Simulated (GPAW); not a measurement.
Crystal: SiO.

```
Si O
1.0
     0.00000    2.43364    2.43364
     2.43364    0.00000    2.43364
     2.43364    2.43364    0.00000
Si O
1 1
Direct
  0.75000 0.75000 0.75000
  0.00000 0.00000 0.00000
```

The cell was built by a generator and needn't be a form met in nature.

| Quantity | Value |
| --- | --- |
| Program | GPAW 26.7.0 |
| Task | relaxation of cell and atoms |
| Functional | RPBE |
| Potentials or basis | the program's PAW data sets (release 1.2.1) made for this functional |
| Cutoff | 800 eV |
| Basis | pw |
| k mesh | 8 × 8 × 8 |
| Occupations | fermi-dirac, width 0.05 eV |
| Spin | no spin polarisation |

At the start: pressure 2.4 GPa; volume 14.41 Å³/atom.

Problem. How do energy, volume and symmetry change on relaxing?

Solution. Over 3 steps the energy falls by 4.7 meV/atom and the volume is 15.02 Å³/atom (+4.2 %); space group F-43m (No. 216, to 0.05 Å).

The path:
| step | energy change (eV) | largest force (eV/Å) | pressure (GPa) | volume (Å³) |
| --- | --- | --- | --- | --- |
| 1 | 0.0000 | 0.0000 | 2.44 | 28.83 |
| 2 | -0.0020 | 0.0000 | 2.15 | 28.96 |
| 3 | -0.0094 | 0.0000 | -0.05 | 30.03 |

Final structure:
```
Si O
1.0
     0.00000    2.46710    2.46710
     2.46710    0.00000    2.46710
     2.46710    2.46710    0.00000
Si O
1 1
Direct
  0.75000 0.75000 0.75000
  0.00000 0.00000 0.00000
```

Caveat: the real-space grid changes only in steps as the cell moves.

Timing: the RPBE cell relaxation behind this (2 atoms in its input) needed 34 s of wall time on one thread of Arm Neoverse V1. The host was shared with other jobs, which can slow a run.
